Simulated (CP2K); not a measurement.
**PM6 run of BP2H6Cl (SMILES P[B@@H-]([P@@H3+])Cl)**

Aim: the vertical ionisation energy of BP2H6Cl at PM6, from 2 runs. Input form: an ASE script.

The calculation is run with CP2K 2026.2.

2 further runs of the same task are left out: 1 that didn't finish, 1 set aside as unsound or not needed.

**1. The system as given**

The species is BP2H6Cl (10 atoms), meant as a singlet with charge 0. As SMILES, `P[B@@H-]([P@@H3+])Cl`. The coordinates come from a GFN2-xTB relaxation. This is one conformer, not always the lowest.

Bond lengths: P1–B2 1.974 Å, B2–P3 1.932 Å, B2–Cl4 1.863 Å, P1–H5 1.383 Å, P1–H6 1.387 Å, B2–H7 1.180 Å, P3–H8 1.374 Å, P3–H9 1.377 Å, P3–H10 1.397 Å. Some angles: P1–B2–P3 107.4°, P1–B2–Cl4 110.6°, P3–B2–Cl4 89.5°, P1–B2–H7 118.5°, P3–B2–H7 114.1°, Cl4–B2–H7 113.0°, B2–P1–H5 96.0°, B2–P1–H6 95.6°, B2–P3–H8 110.6°, B2–P3–H9 114.3°.

**2. Energy and gradient at PM6**

molecule.xyz reads:

```xyz
10

P     -1.720440     0.673490    -0.421770
B      0.223080     0.365770    -0.575330
P      0.744800    -0.771950     0.896720
Cl     0.575450    -1.030250    -1.757390
H     -1.860620     1.321260    -1.635660
H     -1.614470     1.869940     0.272230
H      0.929460     1.296440    -0.738310
H     -0.051560    -1.890500     0.949120
H      1.982440    -1.356250     0.749050
H      0.791870    -0.477950     2.261340
```

job.py reads:

```python
import numpy as np
from ase.io import read
from ase.calculators.cp2k import CP2K

atoms = read("molecule.xyz")
atoms.set_cell([15.8, 15.8, 16.0])
atoms.center()
template = """
&FORCE_EVAL
  METHOD Quickstep
  &DFT
    &QS
      METHOD PM6
      EPS_DEFAULT 1.0E-10
      &SE
        &COULOMB
          CUTOFF [angstrom] 50
          RC_RANGE [angstrom] 0
        &END COULOMB
        &EXCHANGE
          CUTOFF [angstrom] 50
          RC_RANGE [angstrom] 0
        &END EXCHANGE
      &END SE
    &END QS
    &POISSON
      PERIODIC NONE
      POISSON_SOLVER ANALYTIC
    &END POISSON
    &SCF
      SCF_GUESS ATOMIC
      EPS_SCF 1.0E-06
      MAX_SCF 80
      &DIAGONALIZATION
        ALGORITHM STANDARD
      &END DIAGONALIZATION
      &MIXING
        METHOD DIRECT_P_MIXING
        ALPHA 0.4
      &END MIXING
    &END SCF
    # extra output
    &PRINT
      &MOMENTS
        PERIODIC F
        REFERENCE COM
        MAX_MOMENT 1
      &END MOMENTS
      &MO ON
        ENERGIES T
        OCCUPATION_NUMBERS T
        NDIGITS 6
        &EACH
          QS_SCF 0
        &END EACH
        ADD_LAST NUMERIC
      &END MO
      &HIRSHFELD OFF
      &END HIRSHFELD
    &END PRINT
  &END DFT
  # structure
  &SUBSYS
  &END SUBSYS
&END FORCE_EVAL
"""
calculator = CP2K(command="cp2k.psmp -s", label="molecule", inp=template, basis_set=None, basis_set_file=None, potential_file=None, pseudo_potential=None, xc=None, cutoff=None, max_scf=None, charge=None, uks=False,
            force_eval_method=None, print_level="LOW", poisson_solver=None, stress_tensor=False)
atoms.calc = calculator
e = atoms.get_potential_energy()
f = atoms.get_forces()
print(f"energy = {e:.6f} eV")
print("forces (eV/angstrom):")
for s, v in zip(atoms.get_chemical_symbols(), f):
    print(f"{s:2s} {v[0]:10.5f} {v[1]:10.5f} {v[2]:10.5f}")
```

Launch:

```console
$ OMP_NUM_THREADS=1 python job.py
```

The log of the run:

```text
energy = -675.178210 eV
forces (eV/angstrom):
P    -2.53861   -0.95976    0.61405
B     1.02491    0.20539   -1.82167
P     0.91968   -0.39878    2.07943
Cl    0.33567   -0.06950   -0.95676
H    -0.57461    0.59712   -2.28259
H    -0.05118    1.74663    1.60863
H     0.39877    0.49199   -0.12470
H    -1.72461   -1.99149   -0.13611
H     2.32102   -0.71540   -0.57618
H    -0.11104    1.09381    1.59591
```

molecule.out:

```text
CP2K| version string:                                       CP2K version 2026.2
 CP2K| Input file name                                              molecule.inp

 GLOBAL| Basis set file name                                           BASIS_SET
 GLOBAL| Potential file name                                           POTENTIAL
 GLOBAL| Coordinate file name                                      __STD_INPUT__
 GLOBAL| Method name                                                        CP2K
 GLOBAL| Project name                                                   molecule
 GLOBAL| Run type                                                   ENERGY_FORCE
 GLOBAL| FFT library                                                       FFTW3
 GLOBAL| Diagonalization library                                       ScaLAPACK
 GLOBAL| Global print level                                                  LOW
 GLOBAL| Total number of message passing processes                             1
 GLOBAL| Number of threads for this process                                    1
 GLOBAL| CPU model name                                                  UNKNOWN

 GENERATE|  Preliminary Number of Bonds generated:                             0
 GENERATE|  Achieved consistency in connectivity generation.

 *** WARNING in qs_kind_types.F:2264 :: Information provided in the input ***
 *** file regarding BASIS for KIND <P> will be ignored!                   ***

 *** WARNING in qs_kind_types.F:2264 :: Information provided in the input ***
 *** file regarding BASIS for KIND <B> will be ignored!                   ***

 *** WARNING in qs_kind_types.F:2264 :: Information provided in the input ***
 *** file regarding BASIS for KIND <Cl> will be ignored!                  ***

 *** WARNING in qs_kind_types.F:2264 :: Information provided in the input ***
 *** file regarding BASIS for KIND <H> will be ignored!                   ***

[... 52 lines left out ...]
  Step     Update method      Time    Convergence         Total energy    Change
[... 19 lines left out ...]
  *** SCF run converged in    17 steps ***
[... 6 lines left out ...]
  Total energy [eV]:                                         -675.17821048249277
[... 2 lines left out ...]
  Heat of formation [kcal/mol]:                                30.83854455597359
[... 12 lines left out ...]
 SE_DIPOLE| Dipole type                                             non-periodic
 SE_DIPOLE| Moment [a.u.]          -1.00567376       0.25681035      -2.15507004
 SE_DIPOLE| Moment [Debye]         -2.55616750       0.65274674      -5.47764115
 SE_DIPOLE| Derivative [a.u.]       0.00000000       0.00000000       0.00000000

 ENERGY| Total FORCE_EVAL ( QS ) energy [hartree]            -24.812343761775928

 -------------------------------------------------------------------------------
 -                                                                             -
 -                                T I M I N G                                  -
 -                                                                             -
 -------------------------------------------------------------------------------
 SUBROUTINE                       CALLS  ASD         SELF TIME        TOTAL TIME
                                MAXIMUM       AVERAGE  MAXIMUM  AVERAGE  MAXIMUM
 CP2K                                 1  1.0    0.094    0.094    0.166    0.166
 qs_forces                            1  2.0    0.000    0.000    0.054    0.054
 qs_energies                          1  3.0    0.000    0.000    0.047    0.047
 scf_env_do_scf                       1  4.0    0.000    0.000    0.044    0.044
 scf_env_do_scf_inner_loop           17  5.0    0.001    0.001    0.044    0.044
 qs_scf_new_mos                      17  6.0    0.000    0.000    0.026    0.026
 rebuild_ks_matrix                   18  6.8    0.000    0.000    0.016    0.016
 build_se_fock_matrix                18  7.8    0.000    0.000    0.016    0.016
 qs_ks_update_qs_env                 17  6.0    0.000    0.000    0.014    0.014
 calculate_dm_sparse                 17  7.0    0.000    0.000    0.012    0.012
 cp_dbcsr_plus_fm_fm_t               17  8.0    0.000    0.000    0.012    0.012
 read_input                           1  2.0    0.006    0.006    0.010    0.010
 dbcsr_multiply_generic              17  9.0    0.001    0.001    0.010    0.010
 build_fock_matrix_coulomb           18  8.8    0.005    0.005    0.009    0.009
 build_fock_matrix_exchange          18  8.8    0.006    0.006    0.006    0.006
 -------------------------------------------------------------------------------

 -------------------------------------------------------------------------------
```

It took 1.5 s on 1 thread of Arm Neoverse N1, shared host; peak memory 0.14 GiB.

**3. The doublet cation**

molecule.xyz is that of step 2.

calc.py reads:

```python
import numpy as np
from ase.io import read
from ase.calculators.cp2k import CP2K

atoms = read("molecule.xyz")
atoms.set_cell([15.8, 15.8, 16.0])
atoms.center()
inp = """
&FORCE_EVAL
  METHOD Quickstep
  &DFT
    CHARGE 1
    MULTIPLICITY 2
    UKS T
    &QS
      METHOD PM6
      EPS_DEFAULT 1.0E-10
      &SE
        &COULOMB
          CUTOFF [angstrom] 50
          RC_RANGE [angstrom] 0
        &END COULOMB
        &EXCHANGE
          CUTOFF [angstrom] 50
          RC_RANGE [angstrom] 0
        &END EXCHANGE
      &END SE
    &END QS
    # isolated system
    &POISSON
      PERIODIC NONE
      POISSON_SOLVER ANALYTIC
    &END POISSON
    &SCF
      SCF_GUESS ATOMIC
      EPS_SCF 1.0E-06
      MAX_SCF 50
      &OT
        MINIMIZER DIIS
        PRECONDITIONER FULL_ALL
      &END OT
      &OUTER_SCF
        EPS_SCF 1.0E-06
        MAX_SCF 5
      &END OUTER_SCF
    &END SCF
    &PRINT
      &MOMENTS
        PERIODIC F
        REFERENCE COM
        MAX_MOMENT 1
      &END MOMENTS
      &MO_CUBES
        NLUMO 1
        NHOMO -1
        WRITE_CUBE F
      &END MO_CUBES
      &HIRSHFELD OFF
      &END HIRSHFELD
    &END PRINT
  &END DFT
  &SUBSYS
  &END SUBSYS
&END FORCE_EVAL
"""
calc = CP2K(command="cp2k.psmp -s", label="gas", inp=inp, basis_set=None, basis_set_file=None, potential_file=None, pseudo_potential=None, xc=None, cutoff=None, max_scf=None, charge=None, uks=False,
            force_eval_method=None, print_level="LOW", poisson_solver=None, stress_tensor=False)
atoms.calc = calc
e = atoms.get_potential_energy()
f = atoms.get_forces()
print(f"energy = {e:.6f} eV")
print("forces (eV/angstrom):")
for s, v in zip(atoms.get_chemical_symbols(), f):
    print(f"{s:2s} {v[0]:10.5f} {v[1]:10.5f} {v[2]:10.5f}")
```

Launch:

```console
$ OMP_NUM_THREADS=1 python calc.py
```

The log of the run:

```text
energy = -666.454903 eV
forces (eV/angstrom):
P    -0.82593    0.69141   -0.14485
B     1.11234   -2.21039   -1.94019
P     1.20639   -0.65001    2.53883
Cl    0.09018    0.63036   -0.59255
H    -1.27856    0.31347   -2.45240
H    -0.72165    1.57951    2.03738
H    -0.07529    1.15571   -0.21591
H    -1.76063   -2.02030   -0.17655
H     2.39539   -0.67810   -0.68384
H    -0.14226    1.18835    1.63008
```

gas.out:

```text
CP2K| version string:                                       CP2K version 2026.2
 CP2K| Input file name                                                   gas.inp

 GLOBAL| Basis set file name                                           BASIS_SET
 GLOBAL| Potential file name                                           POTENTIAL
 GLOBAL| Coordinate file name                                      __STD_INPUT__
 GLOBAL| Method name                                                        CP2K
 GLOBAL| Project name                                                        gas
 GLOBAL| Run type                                                   ENERGY_FORCE
 GLOBAL| FFT library                                                       FFTW3
 GLOBAL| Diagonalization library                                       ScaLAPACK
 GLOBAL| Global print level                                                  LOW
 GLOBAL| Total number of message passing processes                             1
 GLOBAL| Number of threads for this process                                    1
 GLOBAL| CPU model name                                                  UNKNOWN

 GENERATE|  Preliminary Number of Bonds generated:                             0
 GENERATE|  Achieved consistency in connectivity generation.

 *** WARNING in qs_kind_types.F:2264 :: Information provided in the input ***
 *** file regarding BASIS for KIND <P> will be ignored!                   ***

 *** WARNING in qs_kind_types.F:2264 :: Information provided in the input ***
 *** file regarding BASIS for KIND <B> will be ignored!                   ***

 *** WARNING in qs_kind_types.F:2264 :: Information provided in the input ***
 *** file regarding BASIS for KIND <Cl> will be ignored!                  ***

 *** WARNING in qs_kind_types.F:2264 :: Information provided in the input ***
 *** file regarding BASIS for KIND <H> will be ignored!                   ***

[... 74 lines left out ...]
  Step     Update method      Time    Convergence         Total energy    Change
[... 7 lines left out ...]
  *** SCF run converged in    50 steps ***
[... 6 lines left out ...]
  Total energy [eV]:                                         -666.45490260454221
[... 2 lines left out ...]
  Heat of formation [kcal/mol]:                               232.00281906604141
[... 1 line left out ...]
  outer SCF iter =    1 RMS gradient =   0.90E-06 energy =        -24.4917680820
  outer SCF loop converged in   1 iterations or   50 steps

 SE_DIPOLE| Dipole type                                             non-periodic
 SE_DIPOLE| Moment [a.u.]           1.10891444      -0.83477525      -2.19357859
 SE_DIPOLE| Moment [Debye]          2.81857910      -2.12178684      -5.57552010
 SE_DIPOLE| Derivative [a.u.]       0.00000000       0.00000000       0.00000000

 *** WARNING in qs_scf_post_se.F:140 :: Printing of MO cube files not ***
 *** implemented for Semi-Empirical method.                           ***

 ENERGY| Total FORCE_EVAL ( QS ) energy [hartree]            -24.491768082274241

 -------------------------------------------------------------------------------
 -                                                                             -
 -                                T I M I N G                                  -
 -                                                                             -
 -------------------------------------------------------------------------------
 SUBROUTINE                       CALLS  ASD         SELF TIME        TOTAL TIME
                                MAXIMUM       AVERAGE  MAXIMUM  AVERAGE  MAXIMUM
 CP2K                                 1  1.0    0.090    0.090    1.287    1.287
 qs_forces                            1  2.0    0.000    0.000    1.179    1.179
 qs_energies                          1  3.0    0.000    0.000    1.168    1.168
 scf_env_do_scf                       1  4.0    0.000    0.000    1.162    1.162
 scf_env_do_scf_inner_loop           50  5.0    0.004    0.004    1.144    1.144
 qs_scf_new_mos                      50  6.0    0.000    0.000    1.027    1.027
 qs_scf_loop_do_ot                   50  7.0    0.000    0.000    1.026    1.026
 ot_scf_mini                         50  8.0    0.001    0.001    0.978    0.978
 dbcsr_multiply_generic            2216 11.3    0.057    0.057    0.875    0.875
 ot_mini                             50  9.0    0.001    0.001    0.663    0.663
 qs_ot_get_derivative               100 10.0    0.001    0.001    0.510    0.510
 qs_ot_get_derivative_diag           98 11.0    0.002    0.002    0.391    0.391
 make_m2s                          4432 12.3    0.027    0.027    0.350    0.350
 multiply_cannon                   2216 12.3    0.144    0.144    0.250    0.250
 qs_ot_get_p                        102  9.0    0.001    0.001    0.234    0.234
 -------------------------------------------------------------------------------

 -------------------------------------------------------------------------------
```

Run time: 2.6 s. Hardware: 1 thread of Arm Neoverse N1, shared host; peak memory 0.14 GiB.

**4. Results**

At PM6:

| quantity | value |
| --- | --- |
| singlet BP2H6Cl: total energy | -24.81234 Eh |
| singlet BP2H6Cl: dipole moment | 6.08 D |
| singlet BP2H6Cl: HOMO energy | -8.99 eV |
| singlet BP2H6Cl: heat of formation | 30.8 kcal/mol |
| doublet cation: total energy | -24.49177 Eh |
| doublet cation: heat of formation | 232.0 kcal/mol |
| vertical ionisation energy (to the doublet cation) | 8.723 eV |

In words: The vertical ionisation energy comes to 8.72 eV (201 kcal/mol).
